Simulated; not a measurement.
# TiTe3Mo: a trial structure relaxed

Aim: relax a trial structure of TiTe3Mo and see where it ends.

Computed with an electronic-structure code (DFT PBE, scalar-relativistic, plane waves, PAW, unless a step's input says otherwise).

### Step 1. The system as given

The structure is tetragonal, space group P4/mmm (No. 123). The conventional cell has a = 4.625 Å, b = 4.625 Å, c = 7.557 Å, α = 90.00°, β = 90.00°, γ = 90.00°. Ti (site symmetry 4/mmm) has 4 Mo at 3.27 Å and 10 Te at 3.78 to 3.88 Å as nearest neighbours. Te (site symmetry 4/mmm) has 8 Te at 3.68 Å and 2 Ti at 3.78 Å as nearest neighbours. Around Te (site symmetry 4mm) lie 1 Mo at 2.09 Å. Around Mo (site symmetry 4/mmm) lie 2 Te at 2.09 Å.

Structure file:

```
Ti Te Mo
1.0
     4.62501    0.00000    0.00000
     0.00000    4.62501    0.00000
     0.00000    0.00000    7.55692
Ti Te Mo
1 3 1
Direct
  0.50000 0.50000 0.50000
  0.50000 0.50000 0.00000
  0.00000 0.00000 0.22301
  0.00000 0.00000 0.77699
  0.00000 0.00000 0.50000
```

A structure generator made this guess: random cell by space group and Wyckoff sites (P4/mmm, No. 123). Lengths come from tabulated atomic sizes and are only a guess.

### Step 2. A first look at the guess

Contents of input.yaml:

```yaml
crystal:
  lattice:
    - [4.62501349, 0.0, 0.0]
    - [0.0, 4.62501349, 0.0]
    - [0.0, 0.0, 7.55692078]
  atoms:
    - { symbol: Ti, position: [0.5, 0.5, 0.5] }
    - { symbol: Te, position: [0.5, 0.5, 0.0] }
    - { symbol: Te, position: [0.0, 0.0, 0.22301407] }
    - { symbol: Te, position: [0.0, 0.0, 0.77698593] }
    - { symbol: Mo, position: [0.0, 0.0, 0.5] }
basis:
  ecutwfc: 420
kpoints:
  mp_grid: { grid: [4, 4, 2] }
hamiltonian:
  xc: pbe
scf:
  occupations: { method: gaussian, width: 0.1 }
  lower_state_search: "off"
output:
  forces: true
  stress: true
  eigenvalues: true
```

Run with:

```bash
$ dft run input.yaml --threads 1 --pin off --max-ram 2560MiB --backend cpu --events-out ev --progress --plain --runs-dir out
```

Log, shortened:

```text
Warning: RAYON_NUM_THREADS=1 ignored (pool sized by the plan → 1); use --threads N
[...]
Pseudopotentials: kind: paw
Pseudopotential: Ti, paw, valence charge 12, recommended cutoff 420 eV (normal), Ti.paw
Pseudopotential: Te, paw, valence charge 16, recommended cutoff 420 eV (normal), Te.paw
Pseudopotential: Mo, paw, valence charge 14, recommended cutoff 420 eV (normal), Mo.paw
Functional definition: PBE
[...]
Crystal: 5 atoms, lattice volume = 161.648 Å³
Basis set: ecut = 420 eV, 3201 PW (Γ), exchange–correlation on 64×64×108 points (8 copies of the dense FFT grid, shifted against one another)
Bands: 45, of which v1, the nominal top of the filled ones, is band 37 counted from 1 (36 counted from 0)
[...]
SCF converged after 8 iterations
Free energy (F): -28386.163804 eV
[...]
E sigma→0 (E₀):  -28386.150164 eV
Entropy (-TS):   -0.027280 eV (-5.456 meV/atom)
Fermi energy:    8.175001 eV
[...]
--- Forces (eV/Å), atoms counted from 1 ---
  atom   1  Ti     0.00000000     0.00000000     0.00000000
  atom   2  Te     0.00000000    -0.00000000     0.00000000
  atom   3  Te     0.00000000     0.00000000   -13.81591298
  atom   4  Te     0.00000000     0.00000000    13.81591298
  atom   5  Mo     0.00000000    -0.00000000     0.00000000
[...]
--- Stress (GPa, compression-positive) ---
       -9.194545       0.000000       0.000000
        0.000000      -9.194545       0.000000
        0.000000       0.000000      49.827363
  P = ⅓ Tr σ = 10.4794 GPa (104.794 kbar)
--- Band table (eV; the first three rows and the last of 12) ---
[...]
```

Wall time 5.9 s (1 thread of Arm Neoverse V1, shared host); peak memory 0.43 GiB.

From the probe: pressure 10.5 GPa, largest force 13.82 eV/Å, gap on this mesh none (metal). A guess like this is first relaxed loosely on the coarse mesh.

### Step 3. Rough relaxation on the coarse mesh

input.yaml, as its differences from that of step 2:

```diff
@@ -24 +24,6 @@
   eigenvalues: true
+relax:
+  adjacent_minimum: "off"
+  f_tol: 0.04
+  max_steps: 70
+  cell: { stress_tol: 0.4 }
```

Run with:

```bash
$ dft run input.yaml --threads 1 --pin off --max-ram 2560MiB --backend cpu --events-out ev --progress --plain --runs-dir out
```

Log:

```text
Warning: RAYON_NUM_THREADS=1 ignored (pool sized by the plan → 1); use --threads N
Engine: dft, aarch64-unknown-linux-gnu
[... 5 set-up lines as earlier in the session ...]
  parameter kappa = 0.804
  parameter beta = 0.06672455060314922
  exchange = pbe_x(kappa = kappa, mu = beta*pi^2/3)
  correlation = pbe_c(beta = beta)
Crystal: 5 atoms, lattice volume = 161.648 Å³
Basis set: ecut = 420 eV, 3201 PW (Γ), exchange–correlation on 64×64×108 points (8 copies of the dense FFT grid, shifted against one another)
Bands: 45, of which v1, the nominal top of the filled ones, is band 37 counted from 1 (36 counted from 0)
Symmetry: 16 space group operations
Space group: P4/mmm (ITA 123), of the structure as read, at distance tolerance 5.4e-5 Å
k-points: 12 of 32
Non-local potential: Ti, projectors of the file, l = 0: 3, l = 1: 2, l = 2: 3, l = 3: 1
Non-local potential: Te, projectors of the file, l = 0: 2, l = 1: 2, l = 2: 2, l = 3: 2
Non-local potential: Mo, projectors of the file, l = 0: 3, l = 1: 2, l = 2: 2, l = 3: 1
PAW form: soft (Blöchl's): semilocal exchange-correlation on the pseudo side does not see the compensation charge
PAW one-centre angular grid: Ti, 590 points (default); XC on 64 Gauss nodes
PAW one-centre angular grid: Te, 590 points (default); XC on 64 Gauss nodes
PAW one-centre angular grid: Mo, 590 points (default); XC on 64 Gauss nodes
Initial density: superposition of atomic densities (neutral atoms: chi_scale 0, normalization atom), corrected by the library's trained network
Initial wavefunctions: pseudopotential atomic-orbital guess
Functional: x = pbe(κ = 0.804, μ = 0.2195149727645171), c = pbe(β = 0.06672455060314922)
SCF iter   1: F=—  HF=-28386.250120 eV  |F-HF|=—  |Δ(HF+E_count)|=         —  Δρ=1.67e-2  dr2=1.41e0  ethr=1.77e-3  ⟨swp⟩=6.7  Hψ=2010  notcnv=0
preconditioner: auto → Resta (q_TF=auto, 2.395 Å⁻¹)  ε∞=10.0  [insulator: Δε(μ)=0.140 eV  Ē_g=5.161 eV  σ=0.100 eV  W_gap=0.68  n_scr=36 (ndim 8)  ℏωp=15.5 eV  f_vac=0.000  D(μ)=4.00/eV (n_scr^D=28)  ε∞_Penn≈10.0]
SCF iter   2: F=—  HF=-28386.177858 eV  |F-HF|=—  |Δ(HF+E_count)|=   7.23e-2  Δρ=7.02e-3  dr2=2.00e-1  ethr=1.77e-3  ⟨swp⟩=1.5  Hψ=645  notcnv=0
SCF iter   3: F=—  HF=-28386.163504 eV  |F-HF|=—  |Δ(HF+E_count)|=   1.44e-2  Δρ=1.40e-3  dr2=6.38e-3  ethr=2.71e-4  ⟨swp⟩=1.9  Hψ=563  notcnv=0  defer=7
SCF iter   4: F=—  HF=-28386.163754 eV  |F-HF|=—  |Δ(HF+E_count)|=   2.49e-4  Δρ=5.13e-4  dr2=7.39e-4  ethr=8.63e-6  ⟨swp⟩=2.0  Hψ=653  notcnv=0  defer=7
SCF iter   5: F=—  HF=-28386.163881 eV  |F-HF|=—  |Δ(HF+E_count)|=   1.28e-4  Δρ=1.40e-4  dr2=4.90e-5  ethr=9.99e-7  ⟨swp⟩=2.0  Hψ=683  notcnv=0  defer=7
SCF iter   6: F=—  HF=-28386.163803 eV  |F-HF|=—  |Δ(HF+E_count)|=   7.89e-5  Δρ=4.00e-5  dr2=2.75e-6  ethr=6.62e-8  ⟨swp⟩=2.0  Hψ=683  notcnv=0  defer=10
SCF iter   7: F=—  HF=-28386.163804 eV  |F-HF|=—  |Δ(HF+E_count)|=   1.47e-6  Δρ=1.15e-5  dr2=2.32e-7  ethr=3.72e-9  ⟨swp⟩=2.0  Hψ=759  notcnv=0  defer=10
SCF iter   8: F=-28386.163804 eV  HF=-28386.163804 eV  |F-HF|=7.99e-9  |Δ(HF+E_count)|=   1.01e-7  Δρ=3.27e-6  dr2=3.16e-8  ethr=1.35e-10  ⟨swp⟩=9.9  Hψ=2084  notcnv=0
SCF 1 converged in 8 iterations: F = -28386.163804 eV  dr2 = 3.16e-8
relax step   1: F+E_penalty+E_count = -28386.16380413 eV  Δ(F+E_penalty+E_count) = +0.000e0 eV  max|allowed force component| = 1.382e1 eV/Å  Δτ_max = 0.0000 Å  P = +10.479 GPa  Ω = 161.648 Å³  (8 SCF iters, dr2 threshold 1.00e-7 eV, accepted)
Crystal: 5 atoms, lattice volume = 163.090 Å³
Initial density: handed on by an earlier stage of this run
Initial wavefunctions: those handed on with the density
SCF iter   1: F=—  HF=-28390.251279 eV  |F-HF|=—  |Δ(HF+E_count)|=         —  Δρ=3.72e-2  dr2=5.47e0  ethr=3.10e-3  ⟨swp⟩=6.3  Hψ=2177  notcnv=0
preconditioner: auto → Kerker (q_TF=auto, 2.392 Å⁻¹)  [metal: Δε(μ)=0.011 eV  Ē_g=4.936 eV  σ=0.100 eV  W_gap=0.06  n_scr=36 (ndim 8)  ℏωp=15.4 eV  f_vac=0.000  D(μ)=8.44/eV (n_scr^D=74)]
SCF iter   2: F=—  HF=-28390.049717 eV  |F-HF|=—  |Δ(HF+E_count)|=   2.02e-1  Δρ=1.97e-2  dr2=1.49e0  ethr=3.10e-3  ⟨swp⟩=1.3  Hψ=643  notcnv=0  defer=2
SCF iter   3: F=—  HF=-28389.953751 eV  |F-HF|=—  |Δ(HF+E_count)|=   9.60e-2  Δρ=7.08e-3  dr2=1.82e-1  ethr=2.02e-3  ⟨swp⟩=2.0  Hψ=666  notcnv=0  defer=7
SCF iter   4: F=—  HF=-28389.948185 eV  |F-HF|=—  |Δ(HF+E_count)|=   5.57e-3  Δρ=2.11e-3  dr2=1.05e-2  ethr=2.46e-4  ⟨swp⟩=1.1  Hψ=528  notcnv=0  defer=11
SCF iter   5: F=—  HF=-28389.948564 eV  |F-HF|=—  |Δ(HF+E_count)|=   3.79e-4  Δρ=5.60e-4  dr2=7.48e-4  ethr=1.42e-5  ⟨swp⟩=1.7  Hψ=552  notcnv=0  defer=11
SCF iter   6: F=—  HF=-28389.948679 eV  |F-HF|=—  |Δ(HF+E_count)|=   1.15e-4  Δρ=3.77e-4  dr2=3.80e-4  ethr=1.01e-6  ⟨swp⟩=2.0  Hψ=671  notcnv=0  defer=11
SCF iter   7: F=—  HF=-28389.948605 eV  |F-HF|=—  |Δ(HF+E_count)|=   7.37e-5  Δρ=1.14e-4  dr2=4.81e-5  ethr=5.14e-7  ⟨swp⟩=1.2  Hψ=543  notcnv=0  defer=11
SCF iter   8: F=—  HF=-28389.948604 eV  |F-HF|=—  |Δ(HF+E_count)|=   6.17e-7  Δρ=2.57e-5  dr2=1.83e-6  ethr=6.50e-8  ⟨swp⟩=2.0  Hψ=571  notcnv=0  defer=11
SCF iter   9: F=-28389.948605 eV  HF=-28389.948605 eV  |F-HF|=8.58e-8  |Δ(HF+E_count)|=   1.23e-7  Δρ=8.50e-6  dr2=1.50e-7  ethr=6.76e-10  ⟨swp⟩=9.8  Hψ=2230  notcnv=0
SCF 2 converged in 9 iterations: F = -28389.948605 eV  dr2 = 1.50e-7
relax step   2: F+E_penalty+E_count = -28389.94860451 eV  Δ(F+E_penalty+E_count) = -3.785e0 eV  max|allowed force component| = 2.913e0 eV/Å  Δτ_max = 0.1937 Å  P = -1.990 GPa  Ω = 163.090 Å³  energy of the carried Pulay correction = -2.427e-4 eV  (9 SCF iters, dr2 threshold 5.00e-7 eV, accepted)
Crystal: 5 atoms, lattice volume = 152.069 Å³
Basis set: ecut = 420 eV, 2995 PW (Γ), exchange–correlation on 64×64×108 points (8 copies of the dense FFT grid, shifted against one another)
iter 1 solved again at ethr=1.05e-3 eV; its pass at ethr=3.10e-3 eV (dr2=7.79e-1 eV) is discarded
SCF iter   1: F=—  HF=-28391.420725 eV  |F-HF|=—  |Δ(HF+E_count)|=         —  Δρ=1.23e-2  dr2=7.82e-1  ethr=1.05e-3  ⟨swp⟩=1.0  Hψ=2707  notcnv=0
preconditioner: auto → Resta (q_TF=auto, 2.420 Å⁻¹)  ε∞=11.2  [insulator: Δε(μ)=0.139 eV  Ē_g=4.978 eV  σ=0.100 eV  W_gap=0.57  n_scr=38 (ndim 8)  ℏωp=15.9 eV  f_vac=0.000  D(μ)=5.74/eV (n_scr^D=46)  ε∞_Penn≈11.2]
SCF iter   2: F=—  HF=-28391.372915 eV  |F-HF|=—  |Δ(HF+E_count)|=   4.78e-2  Δρ=7.56e-3  dr2=2.90e-1  ethr=1.05e-3  ⟨swp⟩=1.2  Hψ=549  notcnv=0
SCF iter   3: F=—  HF=-28391.346766 eV  |F-HF|=—  |Δ(HF+E_count)|=   2.61e-2  Δρ=1.02e-3  dr2=2.34e-3  ethr=3.92e-4  ⟨swp⟩=1.6  Hψ=587  notcnv=0
SCF iter   4: F=—  HF=-28391.347332 eV  |F-HF|=—  |Δ(HF+E_count)|=   5.66e-4  Δρ=3.85e-4  dr2=3.34e-4  ethr=3.17e-6  ⟨swp⟩=2.0  Hψ=733  notcnv=0
SCF iter   5: F=—  HF=-28391.347403 eV  |F-HF|=—  |Δ(HF+E_count)|=   7.08e-5  Δρ=1.11e-4  dr2=3.44e-5  ethr=4.51e-7  ⟨swp⟩=2.0  Hψ=683  notcnv=0
SCF iter   6: F=—  HF=-28391.347408 eV  |F-HF|=—  |Δ(HF+E_count)|=   5.58e-6  Δρ=2.66e-5  dr2=2.05e-6  ethr=4.65e-8  ⟨swp⟩=2.0  Hψ=628  notcnv=0
SCF iter   7: F=-28391.347409 eV  HF=-28391.347409 eV  |F-HF|=1.02e-8  |Δ(HF+E_count)|=   2.82e-7  Δρ=8.12e-6  dr2=1.01e-7  ethr=6.76e-10  ⟨swp⟩=7.8  Hψ=2400  notcnv=0
SCF 3 converged in 7 iterations: F = -28391.347409 eV  dr2 = 1.01e-7
relax step   3: F+E_penalty+E_count = -28391.34740866 eV  Δ(F+E_penalty+E_count) = -1.399e0 eV  max|allowed force component| = 1.098e0 eV/Å  Δτ_max = 0.0114 Å  P = -3.395 GPa  Ω = 152.069 Å³  energy of the carried Pulay correction = +1.669e-3 eV  (7 SCF iters, dr2 threshold 5.00e-7 eV, accepted)
[... 12 lines left out ...]
relax step   4: F+E_penalty+E_count = -28392.46681617 eV  Δ(F+E_penalty+E_count) = -1.119e0 eV  max|allowed force component| = 1.828e-1 eV/Å  Δτ_max = 0.0018 Å  P = -3.203 GPa  Ω = 141.082 Å³  energy of the carried Pulay correction = +3.714e-3 eV  (7 SCF iters, dr2 threshold 5.00e-7 eV, accepted)
[... 13 lines left out ...]
relax step   5: F+E_penalty+E_count = -28393.10526179 eV  Δ(F+E_penalty+E_count) = -6.384e-1 eV  max|allowed force component| = 3.049e-1 eV/Å  Δτ_max = 0.0182 Å  P = -0.235 GPa  Ω = 129.827 Å³  energy of the carried Pulay correction = +5.970e-3 eV  (8 SCF iters, dr2 threshold 5.00e-7 eV, accepted)
[... 11 lines left out ...]
relax step   6: F+E_penalty+E_count = -28393.27944098 eV  Δ(F+E_penalty+E_count) = -1.742e-1 eV  max|allowed force component| = 8.272e-2 eV/Å  Δτ_max = 0.0707 Å  P = +0.048 GPa  Ω = 128.249 Å³  energy of the carried Pulay correction = +6.300e-3 eV  (6 SCF iters, dr2 threshold 5.00e-7 eV, accepted)
[... 11 lines left out ...]
relax step   7: F+E_penalty+E_count = -28393.28181733 eV  Δ(F+E_penalty+E_count) = -2.376e-3 eV  max|allowed force component| = 3.295e-2 eV/Å  Δτ_max = 0.0124 Å  P = -0.031 GPa  Ω = 128.444 Å³  energy of the carried Pulay correction = +6.259e-3 eV  (6 SCF iters, dr2 threshold 4.28e-7 eV, accepted)
Basis set: ecut = 420 eV, 2501 PW (Γ), exchange–correlation on 54×54×120 points (8 copies of the dense FFT grid, shifted against one another)
Initial wavefunctions: pseudopotential atomic-orbital guess (no wavefunctions were taken with the density)
iter 1 solved again at ethr=1.99e-7 eV; its pass at ethr=3.10e-3 eV (dr2=1.47e-4 eV) is discarded
SCF iter   1: F=—  HF=-28393.290596 eV  |F-HF|=—  |Δ(HF+E_count)|=         —  Δρ=4.95e-4  dr2=3.14e-5  ethr=1.99e-7  ⟨swp⟩=3.8  Hψ=3364  notcnv=0
preconditioner: auto → Resta (q_TF=auto, 2.489 Å⁻¹)  ε∞=10.2  [insulator: Δε(μ)=0.189 eV  Ē_g=5.702 eV  σ=0.100 eV  W_gap=0.73  n_scr=38 (ndim 8)  ℏωp=17.3 eV  f_vac=0.000  D(μ)=4.40/eV (n_scr^D=38)  ε∞_Penn≈10.2]
SCF iter   2: F=—  HF=-28393.291581 eV  |F-HF|=—  |Δ(HF+E_count)|=   9.86e-4  Δρ=2.51e-4  dr2=7.26e-6  ethr=4.25e-8  ⟨swp⟩=2.0  Hψ=967  notcnv=0
SCF iter   3: F=—  HF=-28393.291897 eV  |F-HF|=—  |Δ(HF+E_count)|=   3.16e-4  Δρ=3.33e-5  dr2=2.89e-7  ethr=9.81e-9  ⟨swp⟩=2.0  Hψ=984  notcnv=0
SCF iter   4: F=—  HF=-28393.291902 eV  |F-HF|=—  |Δ(HF+E_count)|=   5.27e-6  Δρ=3.82e-6  dr2=1.98e-8  ethr=3.91e-10  ⟨swp⟩=2.0  Hψ=747  notcnv=0
SCF iter   5: F=—  HF=-28393.291902 eV  |F-HF|=—  |Δ(HF+E_count)|=   1.76e-8  Δρ=1.17e-6  dr2=3.22e-9  ethr=2.68e-11  ⟨swp⟩=2.3  Hψ=774  notcnv=0
SCF iter   6: F=-28393.291902 eV  HF=-28393.291902 eV  |F-HF|=9.09e-11  |Δ(HF+E_count)|=  8.51e-10  Δρ=3.16e-7  dr2=1.85e-10  ethr=4.32e-12  ⟨swp⟩=4.8  Hψ=1818  notcnv=0
SCF 8 converged in 6 iterations: F = -28393.291902 eV  dr2 = 1.85e-10
relax step   8: F+E_penalty+E_count = -28393.29190218 eV  Δ(F+E_penalty+E_count) = -1.008e-2 eV  max|allowed force component| = 3.960e-2 eV/Å  Δτ_max = 0.0000 Å  P = +0.144 GPa  Ω = 128.444 Å³  stress off target by 3.97e-1 GPa  SCF on the basis re-selected at this cell (its energy is not comparable with the rows above)  (6 SCF iters)
basis re-selected at this cell: Δ(F+E_penalty+E_count) = -1.008e-2 eV, ΔP = +0.175 GPa vs the last step (what re-selecting the basis moved, of the pressure what is left beyond the Pulay correction that the steps carried, after the strain that the cell walked since its last selection, with what the two solves' SCF thresholds leave and, on support functions, any second-order correction that the steps lacked; it is no measure of the basis error at this ecutwfc). The dense FFT grid was sized anew with the basis: this SCF ran on 27×27×60 points, the steps before it on 32×32×54, so part of this shift can come from that change (see relax.cell in the input reference). This SCF's stress stands 3.97e-1 GPa from its target on what of the cell is left free (relax.cell.stress_tol is 4.00e-1 GPa) and its largest allowed force component is 3.96e-2 eV/Å (relax.f_tol is 4.00e-2 eV/Å): within both
SCF converged after 6 iterations
Free energy (F): -28393.291902 eV
Harris-Foulkes:  -28393.291902 eV  (|F-HF|=9.09e-11)
Internal energy: -28393.269894 eV  (E = F + TS)
E sigma→0 (E₀):  -28393.280898 eV
Entropy (-TS):   -0.022008 eV (-4.402 meV/atom)
Fermi energy:    11.461298 eV
--- Per-component energies (eV) ---
  E_band       = -1022.615509
  E_kinetic    = 1253.396394
  E_local      = -5429.403036  (includes V_loc(G=0)·N_el)
  E_nonlocal   = -777.019885
  E_hartree    = 3023.074197
  E_xc         = -651.955703
  E_vxc        = -660.863898  (∫ρ·V_xc dr)
  E_paw        = -18236.187037  (= ΣΔE_a)
  E_vpaw       = -1454.873158  (= ΣTr[D̂ρ^β])
  E_aug_tail   = -0.000475  (compensation charges beyond the density's cutoff)
  E_ewald      = -7575.174349
  E_smearing   = -0.022008  (= −TS)
  E_closure    = -0.000000  (closes the sum)
  Σ components = -28393.291902   (vs F -28393.291902, Δ=0.00e0)
--- Forces (eV/Å), atoms counted from 1 ---
  atom   1  Ti     0.00000000    -0.00000000     0.00000000
  atom   2  Te     0.00000000    -0.00000000     0.00000000
  atom   3  Te     0.00000000     0.00000000     0.03959614
  atom   4  Te     0.00000000     0.00000000    -0.03959614
  atom   5  Mo    -0.00000000    -0.00000000     0.00000000
  max |Σ_I F_I| component: 7.49e-29 eV/Å
--- Stress (GPa, compression-positive) ---
        0.018348       0.000000       0.000000
        0.000000       0.018348       0.000000
        0.000000       0.000000       0.396565
  P = ⅓ Tr σ = 0.1444 GPa (1.444 kbar)
--- Band table (eV; the first three rows and the last of 12) ---
  k-point 0: bands = ["-48.8373", "-45.8899", "-25.5942", "-25.5739", "-25.5739", "-25.5633", "-25.5591", "-25.5591", "-25.5485", "-25.5287", "-25.5146", "-25.5130", "-25.4836", "-25.4758", "-25.4758", "-25.4700", "-25.4700", "-23.0839", "-23.0392", "-23.0392", "-22.3845", "-21.8688", "-21.8688", "-1.9657", "-0.1148", "1.6692", "7.2094", "8.3561", "8.5663", "8.5694", "9.1844", "9.1844", "9.4201", "9.6682", "9.6682", "11.6007", "12.2178", "12.3754", "12.3754", "13.3721", "13.3721", "13.5856", "13.5856", "14.3139", "14.9067"]
  k-point 1: bands = ["-48.8373", "-45.8899", "-25.5947", "-25.5740", "-25.5740", "-25.5633", "-25.5591", "-25.5591", "-25.5485", "-25.5287", "-25.5178", "-25.5130", "-25.4798", "-25.4747", "-25.4747", "-25.4712", "-25.4712", "-23.0840", "-23.0391", "-23.0391", "-22.3845", "-21.8688", "-21.8688", "-1.8912", "-0.4004", "2.0473", "6.7335", "8.1822", "8.5666", "8.8913", "8.8913", "8.9867", "9.4201", "10.7113", "10.7113", "11.0015", "11.0015", "11.1882", "12.6838", "13.3285", "13.3285", "14.5338", "14.5338", "14.9140", "15.0627"]
  k-point 2: bands = ["-48.8349", "-45.8920", "-25.5928", "-25.5810", "-25.5745", "-25.5587", "-25.5562", "-25.5552", "-25.5407", "-25.5281", "-25.5233", "-25.5134", "-25.4831", "-25.4764", "-25.4726", "-25.4716", "-25.4702", "-23.0759", "-22.9949", "-22.9807", "-22.3908", "-21.9455", "-21.9362", "-1.4208", "0.2340", "1.4096", "6.2810", "7.4918", "8.6437", "8.8974", "9.0828", "9.7422", "9.7632", "9.9849", "9.9935", "10.7541", "11.4048", "12.4947", "12.8194", "12.8198", "12.9738", "13.2824", "13.6474", "14.1857", "14.3182"]
  k-point 11: bands = ["-48.8308", "-45.8924", "-25.5904", "-25.5776", "-25.5776", "-25.5522", "-25.5512", "-25.5480", "-25.5479", "-25.5304", "-25.5215", "-25.5126", "-25.4764", "-25.4764", "-25.4759", "-25.4711", "-25.4711", "-23.1312", "-23.1312", "-23.0646", "-22.3953", "-21.8200", "-21.8200", "0.9377", "0.9650", "1.0762", "6.0196", "6.0196", "8.0861", "8.0861", "8.8404", "8.9087", "9.0579", "9.0579", "9.0892", "9.6516", "10.1528", "12.3499", "12.7909", "12.7909", "12.8105", "13.0675", "13.5300", "13.5300", "13.9118"]
--- Relaxed structure (7 steps of the walk, 7 accepted, 1 SCFs on fresh bases) ---
  F+E_penalty+E_count = -28393.29190218 eV   max|allowed force component| = 3.960e-2 eV/Å   (the final SCF, on the basis selected at the relaxed cell)
  cell:  # Å, volume = 128.4435 Å³
    - [3.8024199312361913, -1.9622052941016176e-33, 0.0]
    - [-4.087927696045037e-33, 3.8024199312361917, 0.0]
    - [0.0, 0.0, 8.883663851123293]
  atoms:
    - { symbol: Ti, position: [0.49999999999999994, 0.49999999999999994, 0.4999999999999999] }
    - { symbol: Te, position: [0.49999999999999994, 0.49999999999999994, 0.0] }
    - { symbol: Te, position: [2.815688352975947e-35, 3.204451793970313e-36, 0.209509286074112] }
    - { symbol: Te, position: [3.7021991284651966e-35, 1.5038150677794697e-35, 0.790490713925888] }
    - { symbol: Mo, position: [-4.8131841920599783e-35, -4.237358844310998e-36, 0.4999999999999999] }
```

It took 53 s on 1 thread of Arm Neoverse V1, shared host; peak memory 0.45 GiB.

Relaxation path:

```
step  E - E(step 1) (eV/cell)  largest force component (eV/Å)  pressure (GPa)  volume (Å³)
   1                   0.0000                         13.8159           10.48       161.65
   2                  -3.7848                          2.9128           -1.99       163.09
   3                  -5.1836                          1.0978           -3.40       152.07
   4                  -6.3030                          0.1828           -3.20       141.08
   5                  -6.9415                          0.3049           -0.24       129.83
   6                  -7.1156                          0.0827            0.05       128.25
   7                  -7.1180                          0.0329           -0.03       128.44
   8                  -7.1281                          0.0396            0.14       128.44
```

Step 1 is the start. Step 8 repeats the geometry before it on a plane-wave basis chosen anew for that cell, so its energy need not be comparable with the rows above.

|  | before | after | change |
| --- | --- | --- | --- |
| a (Å) | 4.625 | 3.802 | -17.8 % |
| b (Å) | 4.625 | 3.802 | -17.8 % |
| c (Å) | 7.557 | 8.884 | +17.6 % |
| volume (Å³/atom) | 32.33 | 25.69 | -20.5 % |
| shortest distance (Å) | 2.093 | 2.581 | +23.3 % |
| space group (0.01 Å) | P4/mmm | P4/mmm | same |

Forces and stress were held to the start's 16 operations: a distortion of lower symmetry was not tested.

[end of part 1 of 3]
